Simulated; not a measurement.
# ZnAs2C (II-IV-V2 ordering on zincblende lattice): Wannier functions and tight-binding models, part 3 of 4

Where do the localised orbitals of ZnAs2C (II-IV-V2 ordering on zincblende lattice) sit, how far are they spread, and how do the settings change that? Plan: PBE, anion s p, 6×6×4; PBE, anion s p, 4×4×2; PBE, anion p, 6×6×4; PBE, metal d and anion p, 6×6×4; PBE, metal d and anion p, disentangled, 6×6×4; PBE, metal d, 6×6×4; r2SCAN, anion s p, 6×6×4; r2SCAN, metal d and anion p, disentangled, 6×6×4; r2SCAN, metal d, 6×6×4 (level, trial orbitals, Wannier mesh).

Plane waves, PAW. Earlier steps stand in the parts before.

## (6) PBE, metal d and anion p, disentangled, 6×6×4

Contents of input.yaml:

```yaml
crystal:
  lattice:
    - [3.5114676356, 0.0, 0.0]
    - [0.0, 3.5114676356, 0.0]
    - [0.0, 0.0, 5.5342151136]
  atoms:
    - { symbol: Zn, position: [0.0, 0.0, 0.0] }
    - { symbol: As, position: [0.0, 0.5, 0.2956720436] }
    - { symbol: C, position: [0.5, 0.5, 0.5] }
    - { symbol: As, position: [0.5, 0.0, 0.7043279564] }
kpoints:
  mp_grid: { grid: [6, 6, 4] }
  band_path:
    path:
      - [[0.0, 0.0, 0.0], [0.0, 0.5, 0.0], [0.5, 0.5, -1.488343402642e-34], [0.0, 0.0, 0.0], [2.401235035027e-51, 0.0, 0.5], [2.401235035027e-51, 0.5, 0.5], [0.5, 0.5, 0.5], [2.401235035027e-51, 0.0, 0.5]]
      - [[0.0, 0.5, 0.0], [2.401235035027e-51, 0.5, 0.5]]
      - [[0.5, 0.5, -1.488343402642e-34], [0.5, 0.5, 0.5]]
    npoints: 10
hamiltonian:
  xc: pbe
scf:
  occupations: { method: fermi_dirac, width: 0.02 }
  n_extra_bands: 14
output:
  forces: false
  stress: false
  eigenvalues: true
  wannier:
    kmesh: [6, 6, 4]
    projections:
      - { species: Zn, l: d, shell: 3 }
      - { species: C, l: p, shell: 2 }
      - { species: As, l: p, shell: 4 }
    minimise: true
    write_hr: true
    conv_tol: 1.0e-08
    max_iter: 3000
    disentanglement: { window: [0.46, 19.46], frozen_window: [4.46, 11.46] }
```

Started as:

```
$ dft run input.yaml --threads 4 --pin off --max-ram 3686MiB --backend cpu --events-out ev --progress --plain --runs-dir out
```

Output:

```text
Warning: RAYON_NUM_THREADS=4 ignored (pool sized by the plan → 4); use --threads N
scf.n_extra_bands = 14 over 23 filled bands (N_el = 46.0): the run solves 37 bands
Engine: dft, aarch64-unknown-linux-gnu
Pseudopotentials: kind: paw
Pseudopotential: Zn, paw, valence charge 12, recommended cutoff 420 eV (normal), Zn.paw
Pseudopotential: As, paw, valence charge 15, recommended cutoff 420 eV (normal), As.paw
Pseudopotential: C, paw, valence charge 4, recommended cutoff 420 eV (normal), C.paw
Functional definition: PBE
  parameter kappa = 0.804
  parameter beta = 0.06672455060314922
  exchange = pbe_x(kappa = kappa, mu = beta*pi^2/3)
  correlation = pbe_c(beta = beta)
Crystal: 4 atoms, lattice volume = 68.239 Å³
Basis set: ecut = 420 eV, 1311 PW (Γ)
Bands: 37, of which v1, the nominal top of the filled ones, is band 23 counted from 1 (22 counted from 0)
Symmetry: 8 space group operations
Space group: P-4m2 (ITA 115), of the structure as read, at distance tolerance 4.1e-5 Å
k-points: 30 of 144 (time reversal used)
Non-local potential: Zn, projectors of the file, l = 0: 2, l = 1: 2, l = 2: 3, l = 3: 1
Non-local potential: As, projectors of the file, l = 0: 2, l = 1: 2, l = 2: 3, l = 3: 1
Non-local potential: C, projectors of the file, l = 0: 2, l = 1: 2, l = 2: 1
PAW form: soft (Blöchl's): semilocal exchange-correlation on the pseudo side does not see the compensation charge
PAW one-centre angular grid: Zn, 590 points (default); XC on 64 Gauss nodes
PAW one-centre angular grid: As, 590 points (default); XC on 64 Gauss nodes
PAW one-centre angular grid: C, 110 points (default); XC on 64 Gauss nodes
Initial density: superposition of atomic densities (neutral atoms: chi_scale 0, normalization atom), corrected by the library's trained network
Initial wavefunctions: pseudopotential atomic-orbital guess
Functional: x = pbe(κ = 0.804, μ = 0.2195149727645171), c = pbe(β = 0.06672455060314922)
SCF iter   1: F=—  HF=-13279.671702 eV  |F-HF|=—  |Δ(HF+E_count)|=         —  Δρ=5.57e-3  dr2=2.07e-2  ethr=1.77e-3  ⟨swp⟩=6.0  Hψ=5147  notcnv=0  defer=18
preconditioner: auto → LDOS  [insulator: Δε(μ)=0.049 eV  Ē_g=14.838 eV  σ=0.020 eV  W_gap=0.53  n_scr=20 (ndim 8)  ℏωp=22.9 eV  f_vac=0.017  D(μ)=0.89/eV (n_scr^D=2)  ε∞_Penn≈3.4  β→1.0]
SCF iter   2: F=—  HF=-13279.666850 eV  |F-HF|=—  |Δ(HF+E_count)|=   4.85e-3  Δρ=1.85e-3  dr2=3.03e-3  ethr=4.51e-5  ⟨swp⟩=3.2  Hψ=2067  notcnv=0  defer=224
SCF iter   3: F=—  HF=-13279.666014 eV  |F-HF|=—  |Δ(HF+E_count)|=   8.36e-4  Δρ=5.22e-4  dr2=4.23e-4  ethr=6.59e-6  ⟨swp⟩=2.8  Hψ=1738  notcnv=0  defer=224
SCF iter   4: F=—  HF=-13279.665936 eV  |F-HF|=—  |Δ(HF+E_count)|=   7.89e-5  Δρ=2.17e-4  dr2=1.95e-5  ethr=9.20e-7  ⟨swp⟩=2.0  Hψ=1198  notcnv=0  defer=224
SCF iter   5: F=—  HF=-13279.665939 eV  |F-HF|=—  |Δ(HF+E_count)|=   3.81e-6  Δρ=1.58e-4  dr2=1.06e-5  ethr=4.24e-8  ⟨swp⟩=2.0  Hψ=1227  notcnv=0  defer=224
SCF iter   6: F=—  HF=-13279.665935 eV  |F-HF|=—  |Δ(HF+E_count)|=   4.13e-6  Δρ=4.06e-5  dr2=6.82e-7  ethr=2.31e-8  ⟨swp⟩=2.0  Hψ=1094  notcnv=0  defer=224
SCF iter   7: F=-13279.665935 eV  HF=-13279.665935 eV  |F-HF|=2.60e-8  |Δ(HF+E_count)|=   3.80e-8  Δρ=1.02e-5  dr2=4.61e-8  ethr=2.17e-10  ⟨swp⟩=8.2  Hψ=5013  notcnv=0
SCF 1 converged in 7 iterations: F = -13279.665935 eV  dr2 = 4.61e-8
NSCF: frozen V_eff on 93 k-points
NSCF: frozen V_eff on 33 k-points
the Wannier pass solved 33 of the 144 points of its mesh, and has the states at the others by symmetry: states obtained by the crystal's operations at points that were solved too leave a residual of 2.98e-13 eV (read by the count's bands and the next), within 6.67e-6 eV
NSCF: frozen V_eff on 33 k-points
the Wannier pass solved 33 of the 144 points of its mesh, and has the states at the others by symmetry: states obtained by the crystal's operations at points that were solved too leave a residual of 4.88e-13 eV (read by the count's bands and the next), within 6.67e-6 eV
SCF converged after 7 iterations
Free energy (F): -13279.665935 eV
Harris-Foulkes:  -13279.665935 eV  (|F-HF|=2.60e-8)
Internal energy: -13279.663957 eV  (E = F + TS)
E sigma→0 (E₀):  -13279.664946 eV
Entropy (-TS):   -0.001978 eV (-0.494 meV/atom)
Fermi energy:    10.423352 eV
--- Per-component energies (eV) ---
  E_band       = -439.948041
  E_kinetic    = 421.561827
  E_local      = -5277.336086  (includes V_loc(G=0)·N_el)
  E_nonlocal   = -702.678485
  E_hartree    = 2660.662651
  E_xc         = -343.474661
  E_vxc        = -269.775908  (∫ρ·V_xc dr)
  E_paw        = -5593.518006  (= ΣΔE_a)
  E_vpaw       = 66.965104  (= ΣTr[D̂ρ^β])
  E_aug_tail   = -0.000393  (compensation charges beyond the density's cutoff)
  E_ewald      = -4444.880804
  E_smearing   = -0.001978  (= −TS)
  E_closure    = 0.000000  (closes the sum)
  Σ components = -13279.665935   (vs F -13279.665935, Δ=0.00e0)
--- Band table (eV; the first three rows and the last of 30) ---
  k-point 0: bands = ["-26.1295", "-26.1283", "-26.1149", "-26.1149", "-26.0799", "-26.0759", "-26.0308", "-26.0308", "-26.0218", "-26.0217", "-5.4331", "-1.4593", "1.3061", "2.4401", "2.4401", "2.4434", "2.5298", "2.6593", "5.4991", "5.4991", "8.8997", "9.1436", "10.4230", "11.0386", "11.0386", "13.4617", "13.4617", "13.6898", "14.8106", "18.2406", "20.0306", "20.0306", "20.1368", "21.0349", "22.9567", "23.3097", "24.3216"]
  k-point 1: bands = ["-26.1294", "-26.1284", "-26.1149", "-26.1149", "-26.0798", "-26.0760", "-26.0308", "-26.0308", "-26.0219", "-26.0216", "-5.3396", "-1.9680", "1.7458", "2.4234", "2.4234", "2.4856", "2.6593", "3.0074", "5.6037", "5.6037", "7.2567", "9.9132", "10.4367", "10.4409", "10.4409", "14.1816", "14.3546", "14.3546", "15.3627", "17.8032", "19.0067", "19.5424", "19.5424", "20.8637", "23.0750", "24.2503", "24.7136"]
  k-point 2: bands = ["-26.1293", "-26.1285", "-26.1149", "-26.1149", "-26.0797", "-26.0760", "-26.0309", "-26.0309", "-26.0220", "-26.0216", "-5.2323", "-2.3776", "1.9064", "2.4071", "2.4071", "2.4920", "2.6593", "4.1671", "5.7162", "5.7162", "5.7573", "9.9985", "9.9985", "10.1830", "10.3500", "14.9405", "15.2148", "15.2148", "15.8365", "16.7272", "18.9005", "18.9005", "19.4283", "20.1461", "23.2207", "23.3184", "24.9435"]
  k-point 29: bands = ["-26.1240", "-26.1194", "-26.1194", "-26.1100", "-26.0814", "-26.0814", "-26.0362", "-26.0287", "-26.0161", "-26.0161", "-1.7610", "-1.2722", "-1.2722", "2.3149", "2.4921", "2.6364", "2.6364", "2.6486", "4.7406", "5.4778", "5.5503", "5.7004", "5.7004", "13.3643", "13.8432", "14.0900", "14.0900", "15.4037", "15.4037", "15.8218", "16.2632", "19.8485", "19.8485", "21.4528", "25.4935", "26.9853", "28.0159"]
Wannier search: line search 1 of at most 3000: gauge-dependent spread (as the search counts it) 2.4438022 Å², largest recent change 1.0e0 Å² and fall left 2.5e-3 Å² against conv_tol 1.0e-8 Å², 0 stops escaped
```

Run time: 12 s. Hardware: 4 threads of Arm Neoverse V1, shared host; peak memory 0.48 GiB.

The windows are typed on the program's own energy scale, on which the last band filled by count tops at 10.61 eV (the bands overlap, so it is not filled everywhere).

The head of wannier.spreads.toml:

```toml
omega_i_ang2 = 24.32051541676401
omega_d_ang2 = 0.19680412329474856
omega_od_ang2 = 2.2187016404427373
omega_total_ang2 = 26.736021180501496
least_projectability = 0.2182565193597474
b_vectors_match_mmn = true
n_iter = 42
converged = true
rejected_fitted_steps = 0
dis_converged = true
dis_n_iter = 135
dis_n_moved = 0
dis_level_miss = 0.005446510781890529
```

The functions (centres in Å, on-site energies from the highest level of the last filled band):

```csv
n,x,y,z,spread (Å²),on-site (eV),nearest atoms,distance (Å)
1,0.000,0.000,0.000,0.337,-7.913,Zn1,0.00
2,0.000,0.000,-0.029,0.607,-7.514,Zn1,0.03
3,0.000,0.000,0.029,0.607,-7.513,Zn1,0.03
4,0.000,0.000,0.000,0.639,-7.660,Zn1,0.00
5,0.000,0.000,0.000,0.330,-7.929,Zn1,0.00
6,1.756,1.831,2.803,2.182,-1.509,C3,0.08
7,1.756,1.756,2.696,2.171,-1.713,C3,0.07
8,1.756,1.681,2.803,2.182,-1.509,C3,0.08
9,-0.151,1.756,1.370,3.061,-0.320,As2,0.31
10,0.151,1.756,1.370,3.061,-0.320,As2,0.31
11,0.000,1.756,1.367,2.719,-2.958,As2,0.27
12,1.756,0.151,4.164,3.061,-0.327,As4,0.31
13,1.756,0.000,4.167,2.718,-2.961,As4,0.27
14,1.756,-0.151,4.164,3.061,-0.327,As4,0.31
```

The largest hoppings ⟨m, 0|H|n, R⟩, one of each Hermitian pair (signs follow the phases of the functions):

```csv
m,n,R,distance (Å),t (eV)
8,14,0 0 0,2.28,3.029
6,12,0 1 0,2.28,3.029
7,9,0 0 0,2.32,2.632
7,10,1 0 0,2.32,2.632
6,9,0 0 0,2.39,1.166
6,10,1 0 0,2.39,-1.166
8,10,1 0 0,2.39,1.166
8,9,0 0 0,2.39,-1.166
```

Interpolated bands at the corners of the path, eV from the highest level of the last filled band (the lowest 6 left out):

```csv
point,e7,e8,e9,e10,e11,e12,e13,e14
Γ,-5.11,-1.71,-1.47,-0.19,0.43,0.43,2.85,2.85
X,-5.46,-4.97,-4.37,-0.15,0.00,3.11,4.00,4.07
M,-5.81,-4.27,-4.27,-3.10,0.56,0.97,0.97,6.32
Γ,-5.11,-1.71,-1.47,-0.19,0.43,0.43,2.85,2.85
Z,-4.90,-4.86,-0.61,-0.61,-0.43,-0.26,4.65,4.65
R,-4.37,-3.04,-2.41,-1.27,-0.01,2.27,2.68,3.82
A,-5.13,-5.06,-4.91,-4.91,2.75,3.23,3.84,3.84
Z,-4.90,-4.86,-0.61,-0.61,-0.43,-0.26,4.65,4.65
X,-5.46,-4.97,-4.37,-0.15,0.00,3.11,4.00,4.07
R,-4.37,-3.04,-2.41,-1.27,-0.01,2.27,2.68,3.82
M,-5.81,-4.27,-4.27,-3.10,0.56,0.97,0.97,6.32
A,-5.13,-5.06,-4.91,-4.91,2.75,3.23,3.84,3.84
```

Along the path each interpolated band stays within 0.02, 0.02, 0.04, 0.06, 0.44, 0.03, 0.03, 0.05, 0.05, 0.05, 0.13, 0.52 and so on, 0.94 at most for the rest, eV of the nearest computed level, from the lowest band up; bands outside the frozen window needn't match, and between the mesh's points a coarse mesh lets the others stray too.

The least projectability is 0.22: some state is hardly reached by the trial orbitals.

## (7) PBE, metal d, 6×6×4

Edit input.yaml of step 6 so:

```diff
@@ -22,3 +22,3 @@
   occupations: { method: fermi_dirac, width: 0.02 }
-  n_extra_bands: 14
+  n_extra_bands: 6
 output:
@@ -29,6 +29,3 @@
     kmesh: [6, 6, 4]
-    projections:
-      - { species: Zn, l: d, shell: 3 }
-      - { species: C, l: p, shell: 2 }
-      - { species: As, l: p, shell: 4 }
+    projections: [{ species: Zn, l: d, shell: 3 }]
     minimise: true
@@ -37,2 +34 @@
     max_iter: 3000
-    disentanglement: { window: [0.46, 19.46], frozen_window: [4.46, 11.46] }
```

Started as:

```
$ dft run input.yaml --threads 4 --pin off --max-ram 3686MiB --backend cpu --events-out ev --progress --plain --runs-dir out
```

Output:

```text
Warning: RAYON_NUM_THREADS=4 ignored (pool sized by the plan → 4); use --threads N
scf.n_extra_bands = 6 over 23 filled bands (N_el = 46.0): the run solves 29 bands
Engine: dft, aarch64-unknown-linux-gnu
Pseudopotentials: kind: paw
Pseudopotential: Zn, paw, valence charge 12, recommended cutoff 420 eV (normal), Zn.paw
Pseudopotential: As, paw, valence charge 15, recommended cutoff 420 eV (normal), As.paw
Pseudopotential: C, paw, valence charge 4, recommended cutoff 420 eV (normal), C.paw
Functional definition: PBE
  parameter kappa = 0.804
  parameter beta = 0.06672455060314922
  exchange = pbe_x(kappa = kappa, mu = beta*pi^2/3)
  correlation = pbe_c(beta = beta)
Crystal: 4 atoms, lattice volume = 68.239 Å³
Basis set: ecut = 420 eV, 1311 PW (Γ)
Bands: 29, of which v1, the nominal top of the filled ones, is band 23 counted from 1 (22 counted from 0)
Symmetry: 8 space group operations
Space group: P-4m2 (ITA 115), of the structure as read, at distance tolerance 4.1e-5 Å
k-points: 30 of 144 (time reversal used)
Non-local potential: Zn, projectors of the file, l = 0: 2, l = 1: 2, l = 2: 3, l = 3: 1
Non-local potential: As, projectors of the file, l = 0: 2, l = 1: 2, l = 2: 3, l = 3: 1
Non-local potential: C, projectors of the file, l = 0: 2, l = 1: 2, l = 2: 1
PAW form: soft (Blöchl's): semilocal exchange-correlation on the pseudo side does not see the compensation charge
PAW one-centre angular grid: Zn, 590 points (default); XC on 64 Gauss nodes
PAW one-centre angular grid: As, 590 points (default); XC on 64 Gauss nodes
PAW one-centre angular grid: C, 110 points (default); XC on 64 Gauss nodes
Initial density: superposition of atomic densities (neutral atoms: chi_scale 0, normalization atom), corrected by the library's trained network
Initial wavefunctions: pseudopotential atomic-orbital guess
Functional: x = pbe(κ = 0.804, μ = 0.2195149727645171), c = pbe(β = 0.06672455060314922)
SCF iter   1: F=—  HF=-13279.671784 eV  |F-HF|=—  |Δ(HF+E_count)|=         —  Δρ=5.58e-3  dr2=2.08e-2  ethr=1.77e-3  ⟨swp⟩=6.0  Hψ=3805  notcnv=0
preconditioner: auto → LDOS  [insulator: Δε(μ)=0.049 eV  Ē_g=10.709 eV  σ=0.020 eV  W_gap=0.53  n_scr=20 (ndim 8)  ℏωp=22.9 eV  f_vac=0.017  D(μ)=0.89/eV (n_scr^D=2)  ε∞_Penn≈5.6  β→1.0]
SCF iter   2: F=—  HF=-13279.666840 eV  |F-HF|=—  |Δ(HF+E_count)|=   4.94e-3  Δρ=1.85e-3  dr2=3.02e-3  ethr=4.52e-5  ⟨swp⟩=2.5  Hψ=1655  notcnv=0  defer=35
SCF iter   3: F=—  HF=-13279.666015 eV  |F-HF|=—  |Δ(HF+E_count)|=   8.24e-4  Δρ=5.16e-4  dr2=4.37e-4  ethr=6.56e-6  ⟨swp⟩=2.1  Hψ=1472  notcnv=0  defer=35
SCF iter   4: F=—  HF=-13279.665936 eV  |F-HF|=—  |Δ(HF+E_count)|=   7.93e-5  Δρ=1.91e-4  dr2=1.57e-5  ethr=9.50e-7  ⟨swp⟩=2.0  Hψ=1176  notcnv=0  defer=35
SCF iter   5: F=—  HF=-13279.665940 eV  |F-HF|=—  |Δ(HF+E_count)|=   3.85e-6  Δρ=1.65e-4  dr2=1.11e-5  ethr=3.41e-8  ⟨swp⟩=2.0  Hψ=1194  notcnv=0  defer=35
SCF iter   6: F=—  HF=-13279.665935 eV  |F-HF|=—  |Δ(HF+E_count)|=   4.82e-6  Δρ=2.81e-5  dr2=3.10e-7  ethr=2.41e-8  ⟨swp⟩=2.0  Hψ=1096  notcnv=0  defer=35
SCF iter   7: F=-13279.665935 eV  HF=-13279.665935 eV  |F-HF|=1.26e-9  |Δ(HF+E_count)|=   1.44e-7  Δρ=6.63e-6  dr2=2.06e-8  ethr=2.17e-10  ⟨swp⟩=6.6  Hψ=2708  notcnv=0
SCF 1 converged in 7 iterations: F = -13279.665935 eV  dr2 = 2.06e-8
NSCF: frozen V_eff on 93 k-points
NSCF: frozen V_eff on 33 k-points
the Wannier pass solved 33 of the 144 points of its mesh, and has the states at the others by symmetry: states obtained by the crystal's operations at points that were solved too leave a residual of 2.37e-13 eV (read by the count's bands and the next), within 6.67e-6 eV
SCF converged after 7 iterations
Free energy (F): -13279.665935 eV
Harris-Foulkes:  -13279.665935 eV  (|F-HF|=1.26e-9)
Internal energy: -13279.663957 eV  (E = F + TS)
E sigma→0 (E₀):  -13279.664946 eV
Entropy (-TS):   -0.001978 eV (-0.494 meV/atom)
Fermi energy:    10.423355 eV
--- Per-component energies (eV) ---
  E_band       = -439.945462
  E_kinetic    = 421.562202
  E_local      = -5277.332041  (includes V_loc(G=0)·N_el)
  E_nonlocal   = -702.678618
  E_hartree    = 2660.659135
  E_xc         = -343.474816
  E_vxc        = -269.776123  (∫ρ·V_xc dr)
  E_paw        = -5593.518624  (= ΣΔE_a)
  E_vpaw       = 66.965653  (= ΣTr[D̂ρ^β])
  E_aug_tail   = -0.000393  (compensation charges beyond the density's cutoff)
  E_ewald      = -4444.880804
  E_smearing   = -0.001978  (= −TS)
  E_closure    = -0.000000  (closes the sum)
  Σ components = -13279.665935   (vs F -13279.665935, Δ=0.00e0)
--- Band table (eV; the first three rows and the last of 30) ---
  k-point 0: bands = ["-26.1294", "-26.1282", "-26.1148", "-26.1148", "-26.0798", "-26.0758", "-26.0308", "-26.0308", "-26.0218", "-26.0217", "-5.4331", "-1.4592", "1.3061", "2.4402", "2.4402", "2.4435", "2.5299", "2.6594", "5.4991", "5.4991", "8.8997", "9.1436", "10.4230", "11.0386", "11.0386", "13.4617", "13.4617", "13.6898", "14.8107"]
  k-point 1: bands = ["-26.1293", "-26.1283", "-26.1148", "-26.1148", "-26.0797", "-26.0759", "-26.0308", "-26.0308", "-26.0219", "-26.0216", "-5.3396", "-1.9680", "1.7459", "2.4235", "2.4235", "2.4858", "2.6595", "3.0075", "5.6037", "5.6037", "7.2568", "9.9132", "10.4367", "10.4409", "10.4409", "14.1816", "14.3546", "14.3546", "15.3627"]
  k-point 2: bands = ["-26.1292", "-26.1285", "-26.1148", "-26.1148", "-26.0797", "-26.0760", "-26.0308", "-26.0308", "-26.0219", "-26.0215", "-5.2323", "-2.3776", "1.9065", "2.4073", "2.4073", "2.4922", "2.6595", "4.1672", "5.7162", "5.7162", "5.7573", "9.9985", "9.9985", "10.1830", "10.3500", "14.9405", "15.2148", "15.2148", "15.8365"]
  k-point 29: bands = ["-26.1240", "-26.1193", "-26.1193", "-26.1099", "-26.0813", "-26.0813", "-26.0362", "-26.0286", "-26.0161", "-26.0161", "-1.7610", "-1.2722", "-1.2722", "2.3151", "2.4922", "2.6365", "2.6365", "2.6487", "4.7406", "5.4778", "5.5503", "5.7004", "5.7004", "13.3643", "13.8432", "14.0900", "14.0900", "15.4037", "15.4037"]
Wannier search: line search 1 of at most 3000: gauge-dependent spread (as the search counts it) 0.1913830 Å², largest recent change 3.4e-2 Å² and fall left 1.2e-5 Å² against conv_tol 1.0e-8 Å², 0 stops escaped
```

It took 4.9 s on 4 threads of Arm Neoverse V1, shared host; peak memory 0.39 GiB.

wannier.win, as written (k points left out):

```
! dft wannier90 interface
! projections by site (counted from 0) and shell: 0 3D
! states of the run's bands (counted from 1): combinations of 11-18
! their least projectability: 0.6171
num_bands = 5
num_wann  = 5
num_iter  = 2000
conv_tol = 1e-8
conv_window = 5
guiding_centres = true
write_hr = true

begin unit_cell_cart
Ang
  3.5114676356  0.0  0.0
  0.0  3.5114676356  0.0
  0.0  0.0  5.5342151136
end unit_cell_cart

begin atoms_frac
Zn  0.0  0.0  0.0
As  0.0  0.5  0.2956720436
C  0.5  0.5  0.5
As  0.5  0.0  0.7043279564
end atoms_frac

mp_grid = 6 6 4
```

wannier.win names the bands that the functions span: combinations of 11-18 (counted from 1; 23 are filled by count, though the bands overlap). Combinations are drawn from entangled bands, so such a model needn't follow any one band.

The head of wannier.spreads.toml:

```toml
omega_i_ang2 = 6.63121554773835
omega_d_ang2 = 0.03967570330498744
omega_od_ang2 = 0.1516842670312542
omega_total_ang2 = 6.822575518074592
least_projectability = 0.6171037120891327
b_vectors_match_mmn = true
n_iter = 8
converged = true
rejected_fitted_steps = 0
```

The functions (centres in Å, on-site energies from the highest level of the last filled band):

```csv
n,x,y,z,spread (Å²),on-site (eV),nearest atoms,distance (Å)
1,0.000,0.000,0.000,0.966,-8.091,Zn1,0.00
2,0.000,0.000,-0.122,1.657,-8.093,Zn1,0.12
3,0.000,0.000,0.122,1.657,-8.093,Zn1,0.12
4,0.000,0.000,0.000,1.926,-8.123,Zn1,0.00
5,0.000,0.000,0.000,0.617,-8.067,Zn1,0.00
```

The largest hoppings ⟨m, 0|H|n, R⟩, one of each Hermitian pair (signs follow the phases of the functions):

```csv
m,n,R,distance (Å),t (eV)
2,2,1 0 0,3.51,-0.059
3,3,0 1 0,3.51,-0.059
3,1,0 1 0,3.51,0.047
1,2,1 0 0,3.51,0.047
2,1,1 0 0,3.51,-0.047
1,3,0 1 0,3.51,-0.047
4,4,0 1 0,3.51,-0.039
4,4,1 0 0,3.51,-0.039
5,5,1 0 0,3.51,0.034
5,5,0 1 0,3.51,0.034
1,4,0 1 0,3.51,-0.033
4,1,1 0 0,3.51,0.033
1,4,1 0 0,3.51,0.033
4,1,0 1 0,3.51,-0.033
```

Interpolated bands at the corners of the path, eV from the highest level of the last filled band:

```csv
point,e1,e2,e3,e4,e5
Γ,-8.17,-8.17,-8.17,-8.08,-7.95
X,-8.33,-8.15,-8.05,-7.89,-7.67
M,-8.24,-8.14,-8.12,-8.12,-7.95
Γ,-8.17,-8.17,-8.17,-8.08,-7.95
Z,-8.67,-8.21,-8.21,-8.12,-7.95
R,-8.31,-8.15,-8.15,-8.04,-7.99
A,-8.30,-8.12,-7.98,-7.98,-7.96
Z,-8.67,-8.21,-8.21,-8.12,-7.95
X,-8.33,-8.15,-8.05,-7.89,-7.67
R,-8.31,-8.15,-8.15,-8.04,-7.99
M,-8.24,-8.14,-8.12,-8.12,-7.95
A,-8.30,-8.12,-7.98,-7.98,-7.96
```

Along the path each interpolated band stays within 0.28, 0.04, 0.01, 0.05, 0.23 eV of the nearest computed level, from the lowest band up.

(Part 3 of 4 ends here.)
